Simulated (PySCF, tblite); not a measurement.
**C₅H₁₄GeN₂: geometry, infrared bands and NMR shifts**

Wanted: the infrared bands and NMR shifts of C₅H₁₄GeN₂ (`N[C@H]1C[CH2][Ge@H]([NH2])[CH2]C1`), by calculation.

Computed with tblite 0.8.0 and PySCF 2.14.0, with density-fitted response routines of our own, on a single molecule in the gas phase. Atoms are numbered from 0 throughout.

## 1. Starting geometry

22 atoms, charge 0, multiplicity 1; geometry from: force field or distance geometry start.

Bonds of the start (Å): N0–C1 1.45, C1–C2 1.54, C2–C3 1.52, C3–Ge4 1.94, Ge4–N5 1.86, Ge4–C6 1.93, C6–C7 1.53, C7–C1 1.56, N0–H8 1.05, N0–H9 1.05, C1–H10 1.12, C2–H11 1.12, C2–H12 1.12, C3–H13 1.12, C3–H14 1.10, Ge4–H15 1.55, N5–H16 1.05, N5–H17 1.04, C6–H18 1.12, C6–H19 1.11, C7–H20 1.12, C7–H21 1.11.

## 2. Relaxing the molecule with GFN2-xTB

The job: settings as JSON, then the geometry in Å.

```
{"job": {"kind": "relax", "xc": "GFN2-xTB", "basis": "xTB"}, "charge": 0, "multiplicity": 1}
N     -2.779000    -0.173000     0.685500
C     -1.353500    -0.279100     0.428100
C     -1.118000    -0.770600    -1.011400
C      0.311000    -1.208300    -1.291700
Ge     1.536300     0.241000    -0.908100
N      3.271000    -0.399800    -0.720100
C      0.879700     0.956500     0.762000
C     -0.640400     1.075900     0.723800
H     -2.935100     0.036800     1.701000
H     -3.176000     0.632600     0.141800
H     -0.946400    -1.054600     1.132000
H     -1.799100    -1.636600    -1.211300
H     -1.411700     0.038300    -1.720900
H      0.572100    -2.078000    -0.633200
H      0.417700    -1.516300    -2.341800
H      1.457900     1.317600    -2.017700
H      3.255600    -1.082900     0.072000
H      3.856600     0.401200    -0.397000
H      1.180900     0.275800     1.595600
H      1.336900     1.953400     0.947400
H     -0.987600     1.467200     1.708800
H     -0.939300     1.822300    -0.048400
```

The run is started by

```bash
OMP_NUM_THREADS=1 python probes_run.py task.json out
```

One launch serves the whole session: the jobs run in the order shown.

What it wrote:

```text
step      E/eV     max force
  0    -696.26061    1.220
  1    -696.41016    0.406
  2    -696.44363    0.383
  3    -696.46573    0.318
  4    -696.48267    0.294
  5    -696.49459    0.237
  6    -696.50752    0.306
  7    -696.51959    0.368
  8    -696.52912    0.259
  9    -696.53441    0.139
 10    -696.53789    0.113
 11    -696.54156    0.171
 12    -696.54638    0.217
 13    -696.55181    0.200
 14    -696.55668    0.132
 15    -696.56069    0.118
 16    -696.56440    0.160
 17    -696.56796    0.161
 18    -696.57068    0.096
 19    -696.57239    0.100
 20    -696.57375    0.079
 21    -696.57513    0.103
 22    -696.57633    0.077
 23    -696.57715    0.061
 24    -696.57775    0.061
 25    -696.57842    0.071
 26    -696.57928    0.090
 27    -696.58022    0.074
 28    -696.58106    0.084
 29    -696.58168    0.073
 30    -696.58217    0.059
 31    -696.58258    0.041
 32    -696.58295    0.047
 33    -696.58327    0.046
 34    -696.58355    0.051
 35    -696.58381    0.040
 36    -696.58406    0.051
 37    -696.58427    0.055
 38    -696.58442    0.033
 39    -696.58451    0.023
 40    -696.58457    0.022
 41    -696.58463    0.029
 42    -696.58468    0.021
 43    -696.58470    0.009
```

The steps of the relaxation: (not every step is listed)

```tsv
step	energy from step 0 (eV)	largest force (eV/Å)
0	0.0000	1.2197
1	-0.1495	0.4061
2	-0.1830	0.3828
3	-0.2051	0.3181
4	-0.2221	0.2935
5	-0.2340	0.2369
6	-0.2469	0.3058
7	-0.2590	0.3682
8	-0.2685	0.2594
11	-0.2809	0.1710
14	-0.2961	0.1323
17	-0.3073	0.1607
20	-0.3131	0.0790
23	-0.3165	0.0611
26	-0.3187	0.0895
29	-0.3211	0.0735
32	-0.3223	0.0472
35	-0.3232	0.0405
38	-0.3238	0.0326
39	-0.3239	0.0234
40	-0.3240	0.0223
41	-0.3240	0.0289
42	-0.3241	0.0208
43	-0.3241	0.0088
```

Close pairs (by a distance rule), those that changed most:

```tsv
bond	before (Å)	after (Å)	change (Å)
Ge4–C6	1.932	1.996	+0.064
C3–Ge4	1.936	1.977	+0.040
N5–H16	1.046	1.010	-0.036
N0–H9	1.050	1.015	-0.034
Ge4–H15	1.548	1.514	-0.034
N0–H8	1.049	1.015	-0.034
N5–H17	1.044	1.010	-0.034
Ge4–N5	1.859	1.826	-0.033
```

The final coordinates are the input of the step that follows.

## 3. Vibrational analysis with GFN2-xTB

The job: settings as JSON, then the geometry in Å.

```
{"job": {"kind": "ir", "xc": "GFN2-xTB", "basis": "xTB"}, "charge": 0, "multiplicity": 1}
N     -2.783870    -0.251252     0.693435
C     -1.345617    -0.259210     0.451119
C     -1.122617    -0.727045    -0.990086
C      0.302554    -1.198479    -1.259401
Ge     1.579137     0.252761    -0.845719
N      3.273617    -0.423026    -0.764822
C      0.830803     1.034909     0.830935
C     -0.689529     1.102621     0.737772
H     -2.981804     0.035670     1.646497
H     -3.232289     0.417371     0.074532
H     -0.918607    -1.005269     1.134323
H     -1.827070    -1.540122    -1.184010
H     -1.371049     0.094505    -1.668112
H      0.523207    -2.062659    -0.629851
H      0.390506    -1.529634    -2.293971
H      1.659679     1.295441    -1.940649
H      3.410959    -1.185901    -0.116667
H      4.018111     0.244464    -0.623268
H      1.110739     0.400730     1.675859
H      1.229502     2.029966     1.034418
H     -1.088371     1.488646     1.684060
H     -0.978401     1.804900    -0.049991
```

What it wrote:

```text
mode    cm-1     km/mol
  1      58.3      1.39
  2     133.2      1.40
  3     148.3      3.67
  4     176.7     34.63
  5     183.0      4.82
  6     224.9      5.11
  7     242.6      0.96
  8     271.2     40.58
  9     329.2     10.42
 10     406.2      8.46
 11     433.6      1.50
 12     521.0     63.41
 13     523.7     84.53
 14     559.8    141.55
 15     565.9     52.55
 16     590.0     15.16
 17     625.0    118.72
 18     667.3     62.81
 19     749.9    116.23
 20     765.3     56.01
 21     803.5    117.93
 22     866.0     19.34
 23     897.7      8.68
 24     944.8    139.05
 25     973.6     11.29
 26    1012.6     44.43
 27    1061.8      0.88
 28    1071.5      1.76
 29    1076.8      0.98
 30    1106.5     36.29
 31    1123.0      8.87
 32    1184.0     17.20
 33    1197.0      2.85
 34    1224.0      7.31
 35    1268.3      0.62
 36    1281.6      2.03
 37    1305.3     17.31
 38    1324.5      1.86
 39    1348.5      2.99
 40    1369.6      2.93
 41    1460.0      1.60
 42    1462.5      0.20
 43    1488.0      0.73
 44    1497.9     25.29
 45    1500.6      2.18
 46    1571.2     28.32
 47    1910.9    442.55
 48    2899.2     41.35
 49    2909.0     82.87
 50    2939.2     23.14
 51    2942.5      4.20
 52    2948.8     46.37
 53    2956.4    152.74
 54    2963.6     25.94
 55    2964.9     73.46
 56    2980.5     52.13
 57    3378.8     16.27
 58    3408.0     13.17
 59    3423.2      2.32
 60    3450.1      3.17
```

Which atoms move in the most intense modes:

```tsv
cm⁻¹	km/mol	atoms
524	84.5	N0 17 %, N5 12 %, H16 11 %
560	141.6	C6 37 %
625	118.7	H15 42 %, H16 20 %, N5 16 %, Ge4 12 %
750	116.2	H15 28 %, H19 12 %, C6 11 %, H14 11 %
804	117.9	H16 35 %, H17 28 %, H15 22 %, N5 12 %
945	139.1	H8 26 %, H9 23 %, N0 21 %
1911	442.6	H15 98 %
2956	152.7	H13 61 %, H12 11 %
```

## 4. Shielding tensors: PBE0/pcSseg-1

Same as in step 3 but for these lines:

```diff
@@ -1,2 +1,2 @@
-{"job": {"kind": "ir", "xc": "GFN2-xTB", "basis": "xTB"}, "charge": 0, "multiplicity": 1}
+{"job": {"kind": "nmr", "xc": "PBE0", "basis": "pcSseg-1"}, "charge": 0, "multiplicity": 1}
 N     -2.783870    -0.251252     0.693435
```

Method: GIAO PBE0/pcSseg-1 NMR shielding, non-relativistic, gas phase.

What it wrote:

```text
coarse grid: 78168 points
cycle   1  E = -2384.4691093282  dE =  1.201e-01  |g| = 1.033e+00  |ddm| = 4.209e+00
cycle   2  E = -2384.4046647691  dE =  6.444e-02  |g| = 1.148e+00  |ddm| = 1.407e+00
cycle   3  E = -2384.5950299749  dE = -1.904e-01  |g| = 1.056e-01  |ddm| = 8.626e-01
cycle   4  E = -2384.5968327991  dE = -1.803e-03  |g| = 4.874e-02  |ddm| = 1.113e-01
cycle   5  E = -2384.5973106254  dE = -4.778e-04  |g| = 8.619e-03  |ddm| = 4.565e-02
cycle   6  E = -2384.5973283506  dE = -1.773e-05  |g| = 1.791e-03  |ddm| = 1.021e-02
cycle   7  E = -2384.5973290253  dE = -6.747e-07  |g| = 6.109e-04  |ddm| = 2.127e-03
final grid: 166272 points
cycle   8  E = -2384.5973448743  dE = -6.167e-08  |g| = 7.390e-04  |ddm| = 2.781e-03
cycle   9  E = -2384.5973447740  dE =  1.003e-07  |g| = 1.001e-03  |ddm| = 1.548e-03
cycle  10  E = -2384.5973449939  dE = -2.199e-07  |g| = 5.881e-05  |ddm| = 8.861e-04
cycle  11  E = -2384.5973449946  dE = -6.812e-10  |g| = 1.346e-05  |ddm| = 6.482e-05
converged SCF energy = -2384.5973449946

GIAO shielding tensors (ppm)
atom      isotropic    diamagn.    paramagn.     s11        s22        s33       span
  0 N      203.650     314.826    -111.176    164.997    201.369    244.584     79.588
  1 C      128.227     245.263    -117.036    114.011    123.524    147.145     33.134
  2 C      148.108     247.672     -99.564    131.933    141.563    170.828     38.895
  3 C      169.568     249.557     -79.989    157.214    167.188    184.303     27.090
  4 Ge    1356.047    2755.530   -1399.483   1241.724   1364.620   1461.798    220.074
  5 N      261.869     317.569     -55.699    227.833    265.645    292.131     64.298
  6 C      165.077     252.055     -86.978    154.513    161.584    179.133     24.619
  7 C      141.645     248.639    -106.994    120.387    136.057    168.491     48.104
  8 H       30.969      31.181      -0.211     24.113     28.023     40.772     16.658
  9 H       31.258      31.634      -0.376     25.377     29.473     38.922     13.544
 10 H       29.473      32.657      -3.184     25.350     31.206     31.864      6.514
 11 H       29.283      30.495      -1.212     23.381     29.136     35.332     11.951
 12 H       30.559      32.252      -1.693     27.402     29.943     34.332      6.931
 13 H       30.685      31.502      -0.817     26.326     29.580     36.149      9.823
 14 H       30.279      29.704       0.575     24.611     28.170     38.057     13.446
 15 H       27.097      29.628      -2.531     20.291     22.666     38.333     18.042
 16 H       32.272      31.718       0.554     23.648     28.879     44.289     20.641
 17 H       31.908      29.729       2.179     23.386     27.234     45.105     21.719
 18 H       30.822      32.639      -1.817     26.635     29.767     36.064      9.429
 19 H       30.448      31.222      -0.774     25.234     28.640     37.470     12.236
 20 H       29.730      32.485      -2.755     23.989     29.774     35.428     11.439
 21 H       30.423      32.868      -2.446     27.597     29.745     33.926      6.329
```

It took 59 s on 1 thread of Arm Neoverse V1, shared host; peak memory 1.1 GiB.

Shifts follow as δ = σ(reference) − σ, with reference shieldings (ppm) from runs at the same level and on the same kind of geometry: 1H TMS 31.72, 13C TMS 186.9, 15N NH3 267.7, 73Ge GeMe4 1331. The references are single molecules in the gas phase, so shifts against H2O, NH3, PH3, H3PO4 or CFCl3 are not on the usual liquid scales and can be off by tens of ppm. Atoms listed in one row are averaged.

```tsv
atoms	environment	σ (ppm)	δ (ppm)
C1	sp3 CH bonded to N	128.2	58.7
C2, C7	sp3 CH2 in a ring	144.9	42.0
C3, C6	sp3 CH2 bonded to Ge	167.3	19.6
H15	hydrogen on a germanium bonded to 2 C, N, in a 6-membered ring	27.10	4.62
H10	hydrogen on an sp3 CH bonded to N	29.47	2.24
H11, H20	hydrogen on an sp3 CH2 in a ring	29.51	2.21
H14, H19	hydrogen on an sp3 CH2 bonded to Ge	30.36	1.35
H12, H21	hydrogen on an sp3 CH2 in a ring	30.49	1.23
H13, H18	hydrogen on an sp3 CH2 bonded to Ge	30.75	0.96
H8, H9	hydrogen on an amine nitrogen	31.11	0.60
H16, H17	hydrogen on a nitrogen bonded to Ge	32.09	-0.37
N0	amine nitrogen	203.7	64.1
N5	nitrogen bonded to Ge, 2 H	261.9	5.9
Ge4	germanium bonded to 2 C, N, H, in a 6-membered ring	1356	-25
```

Charges from the same density, by scheme (e):

```tsv
atoms	Mulliken	IAO	Hirshfeld	ESP fit
N0	-0.41	-0.58	-0.24	-1.00
C1	-0.12	0.00	0.02	0.35
C2, C7	-0.17	-0.26	-0.08	-0.13
C3, C6	-0.47	-0.52	-0.16	-0.38
Ge4	0.76	0.88	0.41	0.64
N5	-0.67	-0.80	-0.33	-1.03
```

Mayer bond orders: N0–C1 1.02, C1–C2 0.99, C2–C3 1.02, C3–Ge4 0.95, Ge4–N5 0.96, Ge4–C6 0.89, C6–C7 1.01, C7–C1 0.98.

Ring of atoms C1, C2, C3, Ge4, C6, C7: NICS(0) -2.5, NICS(1) -2.1, NICS(1)zz 5.1 ppm (means of both faces).

## 5. What came out

```
                                                               quantity                                                value
                              strongest single infrared mode (GFN2-xTB)                                1911 cm⁻¹, 443 km/mol
                                           zero-point energy (GFN2-xTB)                                       116.8 kcal/mol
13C shifts against TMS (PBE0/pcSseg-1, means over atoms taken as alike)                                 58.7, 42.0, 19.6 ppm
 1H shifts against TMS (PBE0/pcSseg-1, means over atoms taken as alike)  4.62, 2.24, 2.21, 1.35, 1.23, 0.96, 0.60, -0.37 ppm
                                 15N shifts against NH3 (PBE0/pcSseg-1)                                        64.1, 5.9 ppm
                              73Ge shifts against GeMe4 (PBE0/pcSseg-1)                                              -25 ppm
```

**Reading.** Relaxing lowered the energy by 0.324 eV in 43 steps; the close pair that moved most is Ge4–C6, from 1.932 to 1.996 Å. All 60 modes are real, so the xTB geometry is a minimum. The strongest single mode, at 1911 cm⁻¹, moves mainly H15. GFN2-xTB is a fitted tight-binding method: band positions and strengths are rough. Its intensities can rank the bands wrongly. At PBE0/pcSseg-1: The widest tensor belongs to Ge4: span 220 ppm, with a paramagnetic part of -1399 ppm. Spin-orbit coupling is left out, which matters for shieldings and couplings at and beside the heavy atoms.
